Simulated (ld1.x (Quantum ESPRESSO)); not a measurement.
**A PAW potential for Ra, from input to tests**

Aim: build the potential from the settings below, then test how well it stands in for the atom: other configurations, scattering, ghost states and the plane-wave cutoff that it needs.

Method: ld1.x (Quantum ESPRESSO) 7.5, PBE, scalar-relativistic.

### Step 1. Starting point

Typed settings, in words:

* element: radium (Ra, Z = 88)
* type: PAW
* frozen core: [Xe] 4f14 5d10
* valence charge: 10
* reference configuration: 6s2 6p6 6d0 7s2 7p0
* partial waves: 6s (bound): rcut 2.45, rcutus 3.25 bohr; 7s (bound): rcut 2.45, rcutus 3.25 bohr; 6p (bound): rcut 2.70, rcutus 2.95 bohr; 7p (bound, empty): rcut 2.70, rcutus 2.95 bohr; 6d (bound, empty): rcut 2.90, rcutus 3.40 bohr; 6d channel at 3.75 Ry: rcut 2.90, rcutus 3.40 bohr
* local potential: all-electron potential smoothed inside 2.70 bohr (lloc = -2)
* core correction: Bessel-smoothed model core inside 2.95 bohr
* augmentation charge: BESSEL, radius 2.70 bohr

An earlier all-electron run gives the scale for the radii.

All-electron outer shells of the reference configuration (PBE, scalar-relativistic, ld1.x):

```
shell  level (eV)  outermost node (bohr)  outermost maximum (bohr)
   5p     -159.62                   0.43                      0.77
   5d      -69.20                   0.46                      0.88
   6s      -34.97                   0.86                      1.53
   6p      -16.58                   0.98                      1.84
   7s       -3.28                   2.00                      4.10
   6d       -1.31                   1.22                      3.03
   7p       -1.01                   2.56                      5.74
```

### Step 2. Generation

File Ra.in:

```
 &input
   title='Ra', zed=88., rel=1, dft='PBE', iswitch=3,
   config='[Rn] 6d0 7s2 7p0',
   nld=3, rlderiv=3.70, eminld=-5.0, emaxld=5.0, deld=0.02
 /
 &inputp
   pseudotype=3, lpaw=.true., tm=.true., lloc=-2, rcloc=2.70,
   nlcc=.true., new_core_ps=.true., rcore=2.95,
   which_augfun='BESSEL', rmatch_augfun=2.70,
   file_pseudopw='Ra.UPF', file_wfcaegen='ae.wfc', file_wfcncgen='nc.wfc', file_beta='beta', file_chi='chi', file_wfcusgen='us.wfc'
 /
6
6S  1  0   2.00   0.00  2.45  3.25  0.0
7S  2  0   2.00   0.00  2.45  3.25  0.0
6P  2  1   6.00   0.00  2.70  2.95  0.0
7P  3  1   0.00   0.00  2.70  2.95  0.0
6D  3  2   0.00   0.00  2.90  3.40  0.0
6D  3  2   0.00   3.75  2.90  3.40  0.0
 &test
   configts(1)='6s2 6p6 6d0 7s2 7p0'
 /
```

Command:

```
ld1.x < Ra.in > Ra.out
```

What the program wrote to Ra.out (without the banner and most projector matrices):

```text
     Program LD1 v.7.5
     --------------------------- All-electron run ----------------------------

     Ra
     scalar relativistic calculation

     atomic number is 88.00
     dft =PBE   lsd =0 sic =0 latt =0  beta=0.20 tr2=1.0E-14
     Exchange-correlation= PBE
                           (   1   4   3   4   0   0   0)
     mesh =1287 r(mesh) =  99.25211 a.u. xmin = -7.00 dx = 0.01250
     1 Ry =  13.60569312 eV, c = 137.03599908

     n l     nl                  e(Ry)          e(Ha)          e(eV)
     1 0     1S 1( 2.00)     -7661.8001     -3830.9000   -104244.1007
     2 0     2S 1( 2.00)     -1408.0449      -704.0224    -19157.4268
     2 1     2P 1( 6.00)     -1185.7713      -592.8857    -16133.2409
     3 0     3S 1( 2.00)      -349.2708      -174.6354     -4752.0714
     3 1     3P 1( 6.00)      -286.8596      -143.4298     -3902.9231
     4 0     4S 1( 2.00)       -85.6922       -42.8461     -1165.9011
     4 1     4P 1( 6.00)       -65.2820       -32.6410      -888.2063
     3 2     3D 1(10.00)      -229.1484      -114.5742     -3117.7227
     5 0     5S 1( 2.00)       -17.8199        -8.9100      -242.4524
     5 1     5P 1( 6.00)       -11.7318        -5.8659      -159.6188
     4 2     4D 1(10.00)       -43.5338       -21.7669      -592.3069
     6 0     6S 1( 2.00)        -2.5699        -1.2850       -34.9655
     5 2     5D 1(10.00)        -5.0862        -2.5431       -69.2018
     4 3     4F 1(14.00)       -20.0286       -10.0143      -272.5029
     6 1     6P 1( 6.00)        -1.2185        -0.6093       -16.5790
     6 2     6D 1( 0.00)        -0.0964        -0.0482        -1.3116
     7 0     7S 1( 2.00)        -0.2412        -0.1206        -3.2814
     7 1     7P 1( 0.00)        -0.0741        -0.0371        -1.0087

     final scf error:  9.0E-16 reached in  35 iterations

     Etot =  -49948.629694 Ry,  -24974.314847 Ha, -679585.727526 eV

     Ekin =   57794.692121 Ry,   28897.346060 Ha,  786336.845134 eV
     Encl = -125675.026770 Ry,  -62837.513385 Ha,-1709895.847462 eV
     Eh   =   18804.243937 Ry,    9402.121968 Ha,  255844.772416 eV
     Exc  =    -872.538981 Ry,    -436.269491 Ha,  -11871.497613 eV

     normalization and overlap integrals

     s(1S/1S) =  1.000000  <r> =   0.0145  <r2> =    0.0003  r(max) =   0.0087
     s(2S/2S) =  1.000000  <r> =   0.0612  <r2> =    0.0044  r(max) =   0.0516
     s(2P/2P) =  1.000000  <r> =   0.0564  <r2> =    0.0039  r(max) =   0.0438
     s(3S/3S) =  1.000000  <r> =   0.1578  <r2> =    0.0285  r(max) =   0.1455
     s(3P/3P) =  1.000000  <r> =   0.1611  <r2> =    0.0301  r(max) =   0.1474
     s(4S/4S) =  1.000000  <r> =   0.3438  <r2> =    0.1333  r(max) =   0.3239
     s(4P/4P) =  1.000000  <r> =   0.3687  <r2> =    0.1543  r(max) =   0.3448
     s(3D/3D) =  1.000000  <r> =   0.1463  <r2> =    0.0250  r(max) =   0.1207
     s(5S/5S) =  1.000000  <r> =   0.7314  <r2> =    0.5980  r(max) =   0.6857
     s(5P/5P) =  1.000000  <r> =   0.8256  <r2> =    0.7653  r(max) =   0.7673
     s(4D/4D) =  1.000000  <r> =   0.3842  <r2> =    0.1700  r(max) =   0.3491
     s(6S/6S) =  1.000000  <r> =   1.6739  <r2> =    3.1346  r(max) =   1.5260
     s(5D/5D) =  1.000000  <r> =   0.9957  <r2> =    1.1296  r(max) =   0.8804
     s(4F/4F) =  1.000000  <r> =   0.3877  <r2> =    0.1772  r(max) =   0.3081
     s(6P/6P) =  1.000000  <r> =   2.0958  <r2> =    4.9617  r(max) =   1.8407
     s(6D/6D) =  1.000000  <r> =   4.3018  <r2> =   22.5470  r(max) =   3.0349
     s(7S/7S) =  1.000000  <r> =   4.7377  <r2> =   25.3693  r(max) =   4.0966
     s(7P/7P) =  1.000000  <r> =   6.9204  <r2> =   54.6808  r(max) =   5.7412

     ------------------------ End of All-electron run ------------------------

     --------------------- Generating PAW atomic setup --------------------

      Generating local potential from pseudized AE potential:
      Matching radius rcloc =   2.7000
      Enforcing V''(0)=0 (lloc=-2)

      Local pseudo, rcloc= 2.712 Estimated cut-off energy=     4.39 Ry

      Computing core charge for nlcc:

       r > 2.96 : true rho core
      Core charge pseudized with two Bessel functions
      Integrated core pseudo-charge :   0.35
      Wfc-us  6S rcutus= 3.231  Estimated cut-off energy=     5.59 Ry
      Wfc-us  7S rcutus= 3.231  Estimated cut-off energy=    11.35 Ry
      Wfc-us  6P rcutus= 2.923  Estimated cut-off energy=     9.82 Ry
      Wfc-us  7P rcutus= 2.923  Estimated cut-off energy=    17.14 Ry
      Wfc-us  6D rcutus= 3.396  Estimated cut-off energy=     9.70 Ry
      Wfc-us  6D rcutus= 3.396  Estimated cut-off energy=    10.93 Ry

     Required augmentation: BESSEL   radius:    2.700000
     Suggested rho cutoff for augmentation:  13.50 Ry

     Estimated PAW energy = -910.797052 Ryd

     The PAW screened D coefficients
    -0.25784     1.03655     0.00000     0.00000     0.00000     0.00000
     1.03655     0.64021     0.00000     0.00000     0.00000     0.00000
     0.00000     0.00000    -0.03667     0.04490     0.00000     0.00000
     0.00000     0.00000     0.04490    -0.00408     0.00000     0.00000
     0.00000     0.00000     0.00000     0.00000     0.03505     0.00979
     0.00000     0.00000     0.00000     0.00000     0.00979     0.34737

     The PAW descreened D coefficients (US)
     0.62000     0.04519     0.00000     0.00000     0.00000     0.00000
     0.04519    -0.48091     0.00000     0.00000     0.00000     0.00000
     0.00000     0.00000    -0.03471    -0.12694     0.00000     0.00000
     0.00000     0.00000    -0.12694    -0.10368     0.00000     0.00000
     0.00000     0.00000     0.00000     0.00000     0.03272     0.32289
     0.00000     0.00000     0.00000     0.00000     0.32289     0.72310

     ------------------- End of pseudopotential generation -------------------

     [... the all-electron block is printed once more ...]


     Computing logarithmic derivative in   3.68376
     Computing logarithmic derivative in   3.68376
     Computing the partial wave expansion
     R is outside the sphere for l=    0 j= 0.00
     R is outside the sphere for l=    0 j= 0.00
     R is outside the sphere for l=    1 j= 0.00
     R is outside the sphere for l=    1 j= 0.00
     R is outside the sphere for l=    2 j= 0.00
     R is outside the sphere for l=    2 j= 0.00

     ---------------------- Testing the pseudopotential ----------------------

     Ra
     scalar relativistic calculation

     atomic number is 88.00   valence charge is 10.00
     dft = SLA  PW   PBX  PBC   lsd =0 sic =0 latt =0  beta=0.20 tr2=1.0E-14
     mesh =1287 r(mesh) =  99.25211 xmin = -7.00 dx = 0.01250

     n l     nl             e AE (Ry)        e PS (Ry)    De AE-PS (Ry)
     1 0     6S   1( 2.00)       -2.56992       -2.56989       -0.00003
     2 1     6P   1( 6.00)       -1.21853       -1.21850       -0.00003
     3 2     6D   1( 0.00)       -0.09640       -0.09639       -0.00001
     2 0     7S   1( 2.00)       -0.24118       -0.24118       -0.00000
     3 1     7P   1( 0.00)       -0.07414       -0.07413       -0.00001

     eps = 5.6E-15  iter =  7

     Etot =  -49948.629694 Ry,  -24974.314847 Ha, -679585.727526 eV
     Etotps =  -910.797068 Ry,    -455.398534 Ha,  -12392.025411 eV

     Ekin =     103.170429 Ry,      51.585215 Ha,    1403.705200 eV
     Encl =    -178.743768 Ry,     -89.371884 Ha,   -2431.932852 eV
     Ehrt =      37.315372 Ry,      18.657686 Ha,     507.701502 eV
     Ecxc =    -872.539102 Ry,    -436.269551 Ha,  -11871.499262 eV
     (Ecc =      -0.134372 Ry,      -0.067186 Ha,      -1.828221 eV)

     ---------------------- End of pseudopotential test ----------------------
```

Run time: 3.1 s. Hardware: 1 thread of Neoverse-V1, shared host. This counts the later configuration tests of the new file too.

Partial waves on a coarse radial grid (AE all-electron, PS pseudo):

| r (bohr) | 7s AE | 7s PS |
| --- | --- | --- |
| 0.170 | -0.0076 | 0.2098 |
| 0.340 | 0.0581 | 0.4016 |
| 0.510 | -0.1354 | 0.5593 |
| 0.680 | -0.1259 | 0.6708 |
| 0.850 | 0.0133 | 0.7290 |
| 1.020 | 0.1516 | 0.7323 |
| 1.190 | 0.2322 | 0.6849 |
| 1.360 | 0.2493 | 0.5951 |
| 1.530 | 0.2164 | 0.4747 |
| 1.700 | 0.1509 | 0.3365 |
| 1.870 | 0.0676 | 0.1934 |
| 2.040 | -0.0221 | 0.0561 |
| 2.210 | -0.1105 | -0.0675 |
| 2.380 | -0.1926 | -0.1731 |
| 2.550 | -0.2660 | -0.2597 |
| 2.720 | -0.3292 | -0.3285 |
| 2.890 | -0.3823 | -0.3828 |
| 3.060 | -0.4256 | -0.4257 |
| 3.230 | -0.4599 | -0.4599 |
| 3.400 | -0.4860 | -0.4860 |
| 3.570 | -0.5049 | -0.5049 |
| 3.740 | -0.5174 | -0.5174 |
| 3.910 | -0.5245 | -0.5245 |
| 4.080 | -0.5268 | -0.5268 |
| 4.250 | -0.5249 | -0.5249 |
| 4.420 | -0.5195 | -0.5195 |

(Continued in part 2 of 2.)
